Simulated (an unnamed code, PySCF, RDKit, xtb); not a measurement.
# GeSiH4Cl2O: from the formula to a structure

Only the formula GeSiH4Cl2O is given. Aim: find the structure of lowest free energy at 298.15 K, then its properties.

Plan: many cheap relaxations first (GFN2-xTB), then density-functional screening, relaxation at B3LYP/6-31G*, vibrations and a final energy. The numbers are computed, not measured.

7 further runs of the same task are left out: 7 set aside as unsound or not needed.

## 1. Possible bonding patterns

All bonding patterns within simple valence rules are listed by program: one Lewis structure each, at most two rings and one unusual centre or charged pair. O–O, O–halogen and N–halogen bonds and N–N–N chains are not drawn. That gives 19 candidates.

c195 Cl[Si-](Cl)[OH+][GeH3]; c206 Cl[SiH](Cl)[O][GeH3]; c250 [SiH3][OH+][Ge-]([Cl])[Cl]; c271 O[Si](Cl)(Cl)[GeH3]; c290 [OH2+][GeH-][SiH](Cl)Cl; c348 [OH2+][SiH-][GeH]([Cl])[Cl]; c432 [OH][Ge@H]([Cl])[SiH2]Cl; c486 [OH2+][Si-](Cl)[GeH2][Cl]; c504 O[Si@H](Cl)[GeH2][Cl]; c565 [SiH2-][OH+][GeH]([Cl])[Cl]; c636 [OH][Ge]([SiH3])([Cl])[Cl]; c648 Cl[SiH-][OH+][GeH2][Cl]; c674 Cl[SiH](Cl)[OH+][GeH2-]; c691 O[SiH2][GeH]([Cl])[Cl]; c719 [OH][GeH2][SiH](Cl)Cl; c807 Cl[SiH2][OH+][GeH-][Cl]; c833 [OH2+][Ge-]([Cl])[SiH2]Cl; c986 Cl[SiH2][O][GeH2][Cl]; c993 [SiH3][O][GeH]([Cl])[Cl].

Candidates are built by distance geometry, with a force field where one applies, in up to four conformers (letters a to d). 6 starts with atoms placed at random are added, to find patterns that the rules miss.

## 2. Cheap relaxation of all starts

All 54 starts are relaxed the same way. One of them, c486b (enumerated, embedded by distance geometry and UFF), in full:

Contents of start.xyz:

```xyz
9
c486b
Cl    -0.768187    -0.856253     1.563871
Cl     0.502435     2.901766    -2.244582
Ge     0.896019     1.268723    -0.804533
O     -1.747389     2.059892     1.023469
Si    -1.036242     0.714369     0.187559
H     -1.891082     2.701650     0.304605
H     -1.015683     2.370625     1.617453
H      1.903199     1.722115     0.261656
H      1.441101     0.013887    -1.572048
```

Started as:

```console
$ xtb start.xyz --gfn 2 --opt
```

Standard output, cut to the lines that bear on the results:

```text
* xtb version 6.7.1
[...]
          :  # basis functions                  48          :
[...]
          :  # electrons                        32          :
[...]
          :  Hamiltonian                  GFN2-xTB          :
[...]
          :  net charge                          0          :
          :  unpaired electrons                  0          :
[...]
   *** convergence criteria satisfied after 17 iterations ***
[...]
   *** GEOMETRY OPTIMIZATION CONVERGED AFTER 44 ITERATIONS ***
[...]
   *** convergence criteria satisfied after 3 iterations ***
[...]
         ::                     SUMMARY                     ::
         :::::::::::::::::::::::::::::::::::::::::::::::::::::
         :: total energy             -18.935667163090 Eh    ::
         :: gradient norm              0.000230508228 Eh/a0 ::
         :: HOMO-LUMO gap              2.997816591319 eV    ::
         ::.................................................::
         :: SCC energy               -18.977961524063 Eh    ::
         :: -> isotropic ES            0.040071857263 Eh    ::
         :: -> anisotropic ES         -0.012479290090 Eh    ::
         :: -> anisotropic XC         -0.013530984957 Eh    ::
         :: -> dispersion             -0.008236301796 Eh    ::
         :: repulsion energy           0.042294360973 Eh    ::
         :: add. restraining           0.000000000000 Eh    ::
         :: total charge              -0.000000000000 e     ::
         :::::::::::::::::::::::::::::::::::::::::::::::::::::
[...]
        16        2.0000           -0.3585806              -9.7575 (HOMO)
        17                         -0.2484129              -6.7597 (LUMO)
[...]
          | TOTAL ENERGY              -18.935667163090 Eh   |
          | GRADIENT NORM               0.000230508228 Eh/α |
          | HOMO-LUMO GAP               2.997816591319 eV   |
           -------------------------------------------------
[...]
```

## 3. What the search left

54 of the 54 relaxations converged; 7 ended on a minimum already found. 47 distinct structures remain, the lowest 22 here:

```
label   start                SMILES after     spin  energy (kcal/mol)           note
c565b   drawn   [Cl][Ge][Cl].[OH][SiH3] ‡  singlet              -16.7     fell apart
c250b   drawn   [Cl][Ge][Cl].[OH][SiH3] ‡  singlet              -16.7     fell apart
 c724  random   [Cl][Ge][Cl].[OH][SiH3] ‡  singlet               -8.1     fell apart
c993b   drawn    [SiH3][O][GeH]([Cl])[Cl]  singlet                0.0               
c565d   drawn   [OH][SiH2][Cl][GeH][Cl] ‡  singlet                2.3  bonds changed
c986a   drawn       Cl[SiH2][O][GeH2][Cl]  singlet                3.8               
c986c   drawn       Cl[SiH2][O][GeH2][Cl]  singlet                3.8               
c986b   drawn       Cl[SiH2][O][GeH2][Cl]  singlet                3.8               
c807c   drawn  [Cl][GeH].[OH][SiH2][Cl] ‡  singlet                6.1     fell apart
c807d   drawn  [Cl][GeH].[OH][SiH2][Cl] ‡  singlet                6.3     fell apart
c807a   drawn  [Cl][GeH].[OH][SiH2][Cl] ‡  singlet                6.8     fell apart
c807b   drawn  [Cl][GeH].[OH][SiH2][Cl] ‡  singlet                7.1     fell apart
c691c   drawn      O[SiH2][GeH]([Cl])[Cl]  singlet               11.8               
c565a   drawn      O[SiH2][GeH]([Cl])[Cl]  singlet               12.0  bonds changed
c565c   drawn      O[SiH2][GeH]([Cl])[Cl]  singlet               12.1  bonds changed
c691b   drawn      O[SiH2][GeH]([Cl])[Cl]  singlet               12.4               
c206b   drawn        Cl[SiH](Cl)[O][GeH3]  singlet               15.7               
c648b   drawn       O[Si@H](Cl)[GeH2][Cl]  singlet               21.4  bonds changed
c504b   drawn       O[Si@H](Cl)[GeH2][Cl]  singlet               21.7               
c504a   drawn       O[Si@H](Cl)[GeH2][Cl]  singlet               21.7               
c636a   drawn  [OH][Ge]([SiH3])([Cl])[Cl]  singlet               22.2               
c432a   drawn    [OH][Ge@H]([Cl])[SiH2]Cl  singlet               31.3
```

‡ marks the bonded skeleton alone, with all bonds drawn single: no Lewis structure was assigned that passes a check against the bond lengths.

## 4. Screening with a density functional

A choice of the minima (the low ones first, few conformers of a pattern, up to a cap) and the lowest that fell apart get a single point at r2SCAN-D4/def2-SVP on the tight-binding geometry, and one at HF/STO-3G for comparison. The lowest singlets are also tried as triplets at the same geometry (label ending in t). Within 25 kcal/mol but not screened, among others: c986b, c565c, c691b, c504a. The first, c993b:

Contents of input.yaml:

```yaml
crystal:
  periodic: [false, false, false]
  atoms:
    - {symbol: Cl, position_ang: [-1.385416, 0.056838, 1.568631]}
    - {symbol: Cl, position_ang: [-1.295724, -0.845264, -1.737782]}
    - {symbol: Ge, position_ang: [-1.362984, 0.765806, -0.401924]}
    - {symbol: O, position_ang: [0.055028, 1.722088, -0.623657]}
    - {symbol: Si, position_ang: [1.687682, 1.799184, -0.603675]}
    - {symbol: H, position_ang: [1.908425, 3.195578, -0.963778]}
    - {symbol: H, position_ang: [2.153183, 1.460321, 0.741056]}
    - {symbol: H, position_ang: [2.208966, 0.850974, -1.587954]}
    - {symbol: H, position_ang: [-2.473347, 1.742385, -0.696439]}
basis:
  gaussian: {orbitals: def2-SVP}
hamiltonian: {xc: {name: r2SCAN}, dispersion: d4}
magnetization: {spin_polarized: false, initial_magnetization: 0}
scf: {lower_state_search: "off"}
output: {orbitals: {seedname: orbitals}}
```

Started as:

```console
$ dft run input.yaml --threads 2 --pin off --max-ram 4350MiB --events-out events.jsonl --progress --plain --runs-dir runs
```

Standard output, cut to the lines that bear on the results:

```text
Warning: RAYON_NUM_THREADS=2 ignored (pool sized by the plan → 2); use --threads N
Functional definition: r2SCAN
  name "r2SCAN"
[...]
1312 factors; their error is unknown
[...]
mean field -91534.59863007 eV, -3363.8344552756 hartree, gradient 3.5e-6 eV, S^2 0.000000; 0 other end points of the search recorded, 0 dependent functions left out
reference -91534.59864011 eV, -3363.8344556445 hartree; 46, 46 occupied and 74, 74 virtual orbitals, 1312 factors
Total energy: -91534.66634529 eV, -3363.8369437643 hartree
Checks for a lower state left out: stability, starts, cluster_reference, orbital_swaps, neighbouring_geometries, increment
```

It took 2.7 s on 2 threads of Intel Xeon Platinum 8259CL at 2.50GHz (Skylake/Cascade Lake), shared host.

Relative energies in kcal/mol, each column from its lowest structure that stays in one piece:

```
 label                      SMILES     spin  GFN2-xTB  HF/STO-3G  r2SCAN-D4/def2-SVP
 c206b        Cl[SiH](Cl)[O][GeH3]  singlet      15.7        0.4                 0.0
 c986c       Cl[SiH2][O][GeH2][Cl]  singlet       3.8        0.2                 6.8
 c986a       Cl[SiH2][O][GeH2][Cl]  singlet       3.8        0.0                 6.8
 c993b    [SiH3][O][GeH]([Cl])[Cl]  singlet       0.0        1.3                12.8
 c504b       O[Si@H](Cl)[GeH2][Cl]  singlet      21.7       11.0                16.3
 c648b       O[Si@H](Cl)[GeH2][Cl]  singlet      21.4       10.3                16.9
 c565a      O[SiH2][GeH]([Cl])[Cl]  singlet      12.0       13.8                20.9
 c565b   [Cl][Ge][Cl].[OH][SiH3] ‡  singlet     -16.7       29.5                21.6
 c691c      O[SiH2][GeH]([Cl])[Cl]  singlet      11.8       13.4                22.0
 c636a  [OH][Ge]([SiH3])([Cl])[Cl]  singlet      22.2        7.9                25.9
 c565d   [OH][SiH2][Cl][GeH][Cl] ‡  singlet       2.3       77.8                39.0
c206bt        Cl[SiH](Cl)[O][GeH3]  triplet         –          –               161.9
c986ct       Cl[SiH2][O][GeH2][Cl]  triplet         –          –               167.4
```

‡ marks the bonded skeleton alone, with all bonds drawn single: no Lewis structure was assigned that passes a check against the bond lengths.

Measured from c206b, GFN2-xTB misplaces c565d by 52 kcal/mol against r2SCAN-D4/def2-SVP, so minima dropped on its energies alone could hide the lowest isomer.

## 5. Relaxing the best candidates

6 candidates are relaxed at B3LYP/6-31G* (chosen among the lowest in one piece). The first, c206b:

Contents of input.yaml:

```yaml
crystal:
  periodic: [false, false, false]
  atoms:
    - {symbol: Cl, position_ang: [-1.403834, -1.880393, 2.516666]}
    - {symbol: Cl, position_ang: [-0.558550, 1.277167, 2.432540]}
    - {symbol: Ge, position_ang: [-0.933722, -0.408854, -1.275542]}
    - {symbol: O, position_ang: [-0.026884, -0.618236, 0.213300]}
    - {symbol: Si, position_ang: [-0.063229, -0.565009, 1.824149]}
    - {symbol: H, position_ang: [1.290917, -0.918744, 2.196431]}
    - {symbol: H, position_ang: [-1.410409, 1.011126, -1.285456]}
    - {symbol: H, position_ang: [-2.055223, -1.400180, -1.229929]}
    - {symbol: H, position_ang: [0.105495, -0.711415, -2.305650]}
basis:
  gaussian:
    orbitals: 6-31G_st_-spherical.json
hamiltonian:
  xc: {name: B3LYP}
scf:
  lower_state_search: "off"
relax:
  f_tol: 0.003
```

The basis set 6-31G* is read from a file made from the Basis Set Exchange's data (not shown).

Started as:

```console
$ dft run input.yaml --threads 2 --pin off --max-ram 4350MiB --events-out events.jsonl --progress --plain --runs-dir runs
```

Standard output, cut to the lines that bear on the results:

```text
Warning: RAYON_NUM_THREADS=2 ignored (pool sized by the plan → 2); use --threads N
[...]
Functional definition: B3LYP
  name "B3LYP"
[...]
1173 factors; integrals over basis functions are off by at most 5.0e-4 eV
[...]
mean field -91550.36337117 eV, -3364.4137988254 hartree, gradient 9.0e-6 eV, S^2 0.000000; 0 other end points of the search recorded, 0 dependent functions left out
[...]
Atom 5 at     1.269701    -0.907231     2.430913 Å, force     0.000100     0.000018    -0.000337 eV/Å
Atom 6 at    -1.425332     1.047537    -1.243274 Å, force     0.000101    -0.000045     0.000004 eV/Å
Atom 7 at    -2.086198    -1.423175    -1.183283 Å, force     0.000164    -0.000052    -0.000016 eV/Å
Atom 8 at     0.003029    -0.688738    -2.469466 Å, force     0.000156    -0.000114     0.000033 eV/Å
Dipole moment:     0.022613    -0.019698    -0.542666 e Å
Checks for a lower state left out: stability, starts, cluster_reference, orbital_swaps, neighbouring_geometries, increment
```

Wall time 35 s (2 threads of Intel Xeon Platinum 8259CL at 2.50GHz (Skylake/Cascade Lake), shared host).

Energy change by step (eV): 0.0000, -0.2453, -0.2592, -0.2681, -0.2709, -0.2717, -0.2718, -0.2718.

After the run. Bond lengths: Ge3–O4 1.820 Å, Cl1–Si5 2.073 Å, Cl2–Si5 2.073 Å, O4–Si5 1.621 Å, Si5–H6 1.470 Å, Ge3–H7 1.542 Å, Ge3–H8 1.542 Å, Ge3–H9 1.539 Å. Some angles: Ge3–O4–Si5 136.8°, Cl1–Si5–Cl2 107.6°, Cl1–Si5–O4 111.2°, Cl2–Si5–O4 111.2°, O4–Ge3–H7 107.8°, O4–Ge3–H8 107.8°, O4–Ge3–H9 103.8°, Cl1–Si5–H6 108.4°, Cl2–Si5–H6 108.4°, O4–Si5–H6 109.9°.

## 6. Ranking at B3LYP/6-31G*

```
label     spin  r2SCAN-D4/def2-SVP (kcal/mol)  B3LYP/6-31G*, relaxed (kcal/mol)  time                   note
c206b  singlet                            0.0                               0.0  35 s                       
c986c  singlet                            6.8                               4.3  52 s                       
c986a  singlet                            6.8                               4.3  48 s  same minimum as c986c
c993b  singlet                           12.8                              10.9  39 s                       
c648b  singlet                           16.9                              14.4  94 s                       
c504b  singlet                           16.3                              14.7  39 s
```

c206b: Bond lengths: Ge3–O4 1.820 Å, Cl1–Si5 2.073 Å, Cl2–Si5 2.073 Å, O4–Si5 1.621 Å, Si5–H6 1.470 Å, Ge3–H7 1.542 Å, Ge3–H8 1.542 Å, Ge3–H9 1.539 Å. Some angles: Ge3–O4–Si5 136.8°, Cl1–Si5–Cl2 107.6°, Cl1–Si5–O4 111.2°, Cl2–Si5–O4 111.2°, O4–Ge3–H7 107.8°, O4–Ge3–H8 107.8°, O4–Ge3–H9 103.8°, Cl1–Si5–H6 108.4°, Cl2–Si5–H6 108.4°, O4–Si5–H6 109.9°.

c986c: Bond lengths: Cl2–Ge3 2.180 Å, Ge3–O4 1.790 Å, Cl1–Si5 2.083 Å, O4–Si5 1.647 Å, Si5–H6 1.479 Å, Si5–H7 1.477 Å, Ge3–H8 1.539 Å, Ge3–H9 1.536 Å. Some angles: Cl2–Ge3–O4 108.5°, Ge3–O4–Si5 135.9°, Cl1–Si5–O4 110.8°, Cl2–Ge3–H8 107.5°, Cl2–Ge3–H9 108.1°, O4–Ge3–H8 109.9°, O4–Ge3–H9 105.7°, Cl1–Si5–H6 106.5°, Cl1–Si5–H7 107.5°, O4–Si5–H6 112.0°.

c986a: Bond lengths: Cl2–Ge3 2.180 Å, Ge3–O4 1.790 Å, Cl1–Si5 2.083 Å, O4–Si5 1.647 Å, Si5–H6 1.479 Å, Si5–H7 1.477 Å, Ge3–H8 1.536 Å, Ge3–H9 1.539 Å. Some angles: Cl2–Ge3–O4 108.5°, Ge3–O4–Si5 136.0°, Cl1–Si5–O4 110.8°, Cl2–Ge3–H8 108.1°, Cl2–Ge3–H9 107.5°, O4–Ge3–H8 105.7°, O4–Ge3–H9 109.9°, Cl1–Si5–H6 106.5°, Cl1–Si5–H7 107.5°, O4–Si5–H6 112.0°.

c993b: Bond lengths: Cl1–Ge3 2.169 Å, Cl2–Ge3 2.169 Å, Ge3–O4 1.761 Å, O4–Si5 1.677 Å, Si5–H6 1.482 Å, Si5–H7 1.485 Å, Si5–H8 1.485 Å, Ge3–H9 1.532 Å. Some angles: Cl1–Ge3–Cl2 107.8°, Cl1–Ge3–O4 109.6°, Cl2–Ge3–O4 109.7°, Ge3–O4–Si5 135.6°, Cl1–Ge3–H9 110.4°, Cl2–Ge3–H9 110.4°, O4–Ge3–H9 109.0°, O4–Si5–H6 106.2°, O4–Si5–H7 110.8°, O4–Si5–H8 110.8°.

## 7. Are they minima? Harmonic frequencies

The lowest few in one piece go on as finalists (c648b, c504b drop out). Harmonic vibrations at B3LYP/6-31G* test each finalist and give the zero-point energy and the thermal terms. The first, c206b:

Contents of input.yaml:

```yaml
crystal:
  periodic: [false, false, false]
  atoms:
    - symbol: Cl
      position_ang: [-1.446099, -1.908922, 2.471787]
    - symbol: Cl
      position_ang: [-0.579501, 1.319830, 2.389698]
    - symbol: Ge
      position_ang: [-0.925594, -0.411347, -1.273983]
    - symbol: O
      position_ang: [0.144974, -0.662547, 0.176393]
    - symbol: Si
      position_ang: [-0.010419, -0.579945, 1.787723]
    - symbol: H
      position_ang: [1.269701, -0.907231, 2.430913]
    - symbol: H
      position_ang: [-1.425332, 1.047537, -1.243274]
    - symbol: H
      position_ang: [-2.086198, -1.423175, -1.183283]
    - symbol: H
      position_ang: [0.003029, -0.688738, -2.469466]
basis:
  gaussian:
    orbitals: 6-31G_st_-spherical.json
hamiltonian:
  xc: {name: B3LYP}
scf:
  lower_state_search: off
phonons: {}
```

The basis set 6-31G* is read from a file made from the Basis Set Exchange's data (not shown).

Started as:

```console
$ dft run input.yaml --threads 2 --pin off --max-ram 4350MiB --events-out events.jsonl --progress --plain --runs-dir runs
```

Standard output, cut to the lines that bear on the results:

```text
Warning: RAYON_NUM_THREADS=2 ignored (pool sized by the plan → 2); use --threads N
Functional definition: B3LYP
  name "B3LYP"
[...]
1169 factors; integrals over basis functions are off by at most 5.3e-4 eV
[...]
mean field -91550.63520180 eV, -3364.4237884170 hartree, gradient 7.0e-6 eV, S^2 0.000000; 0 other end points of the search recorded, 0 dependent functions left out
[...]
reference -91550.63549091 eV, -3364.4237990415 hartree; 46, 46 occupied and 62, 62 virtual orbitals, 1169 factors
[...]
WARN: phonons: modes at or below zero, which the zero-point energy, F, S and C_V leave out: 1, the lowest at -22.82 cm⁻¹. A minimum has none, and a first-order saddle one
[...]
Atom 6 at    -1.425332     1.047537    -1.243274 Å, force     0.000099    -0.000040     0.000004 eV/Å
Atom 7 at    -2.086198    -1.423175    -1.183283 Å, force     0.000166    -0.000047    -0.000017 eV/Å
Atom 8 at     0.003029    -0.688738    -2.469466 Å, force     0.000157    -0.000115     0.000033 eV/Å
Dipole moment:     0.022613    -0.019699    -0.542665 e Å
Vibrations: -22.82 40.27 68.68 181.48 249.75 324.70 443.45 549.99 562.99 629.90 638.10 817.22 825.02 862.00 864.08 869.90 1050.71 2139.65 2155.94 2168.24 2345.91 cm⁻¹, zero-point energy 1.102713 eV
Checks for a lower state left out: stability, starts, cluster_reference, orbital_swaps, neighbouring_geometries, increment
```

Wall time 3.4 min (2 threads of Intel Xeon Platinum 8259CL at 2.50GHz (Skylake/Cascade Lake), shared host).

## 8. c206b is a saddle point: moving off it

The lowest mode of c206b is imaginary, 23i cm⁻¹. The structure is pushed 0.25 Å along it and relaxed again.

Contents of input.yaml:

```yaml
crystal:
  periodic: [false, false, false]
  atoms:
    - {symbol: Cl, position_ang: [-1.461986, -1.903336, 2.463211]}
    - {symbol: Cl, position_ang: [-0.569954, 1.321552, 2.400601]}
    - {symbol: Ge, position_ang: [-0.927061, -0.436595, -1.262867]}
    - {symbol: O, position_ang: [0.151314, -0.641895, 0.177383]}
    - {symbol: Si, position_ang: [-0.014145, -0.572186, 1.787492]}
    - {symbol: H, position_ang: [1.274959, -0.914724, 2.442297]}
    - {symbol: H, position_ang: [-1.631875, 0.964821, -1.129338]}
    - {symbol: H, position_ang: [-1.944962, -1.595427, -1.292325]}
    - {symbol: H, position_ang: [0.052541, -0.463939, -2.473873]}
basis:
  gaussian:
    orbitals: 6-31G_st_-spherical.json
hamiltonian:
  xc: {name: B3LYP}
scf:
  lower_state_search: off
relax:
  f_tol: 0.003
```

The basis set 6-31G* is read from a file made from the Basis Set Exchange's data (not shown).

Started as:

```console
$ dft run input.yaml --threads 2 --pin off --max-ram 4350MiB --events-out events.jsonl --progress --plain --runs-dir runs
```

Standard output, cut to the lines that bear on the results:

```text
Warning: RAYON_NUM_THREADS=2 ignored (pool sized by the plan → 2); use --threads N
[...]
Functional definition: B3LYP
  name "B3LYP"
[...]
1167 factors; integrals over basis functions are off by at most 5.4e-4 eV
[...]
mean field -91550.61892671 eV, -3364.4231903184 hartree, gradient 2.8e-6 eV, S^2 0.000000; 0 other end points of the search recorded, 0 dependent functions left out
[...]
Atom 5 at     1.183207    -1.097041     2.461067 Å, force    -0.000222    -0.000111    -0.000226 eV/Å
Atom 6 at    -1.946713     0.642790    -0.917283 Å, force     0.000149    -0.000222     0.000141 eV/Å
Atom 7 at    -1.638410    -1.816658    -1.552740 Å, force     0.000309     0.000150     0.000124 eV/Å
Atom 8 at     0.027425    -0.062737    -2.388362 Å, force    -0.000123    -0.000224     0.000404 eV/Å
Dipole moment:     0.003862    -0.074564    -0.527088 e Å
Checks for a lower state left out: stability, starts, cluster_reference, orbital_swaps, neighbouring_geometries, increment
```

Wall time 1.9 min (2 threads of Intel Xeon Platinum 8259CL at 2.50GHz (Skylake/Cascade Lake), shared host).

The energy changes by -0.04 kcal/mol.

## 9. Zero-point energy and free-energy terms

At 298.15 K and 1 atm, ideal gas, rigid rotor and harmonic oscillator:

```
label                    SMILES     spin  point group  lowest mode (cm⁻¹)  zero-point (kcal/mol)  G − E (kcal/mol)
c206b      Cl[SiH](Cl)[O][GeH3]  singlet           C1                  27                   25.5               2.0
c986c     Cl[SiH2][O][GeH2][Cl]  singlet           C1                  19                   25.9               2.6
c993b  [SiH3][O][GeH]([Cl])[Cl]  singlet           C1                  35                   25.5               2.3
```

Chiral structures get −RT ln 2 for their mirror image.

(Continued in part 2 of 2.)
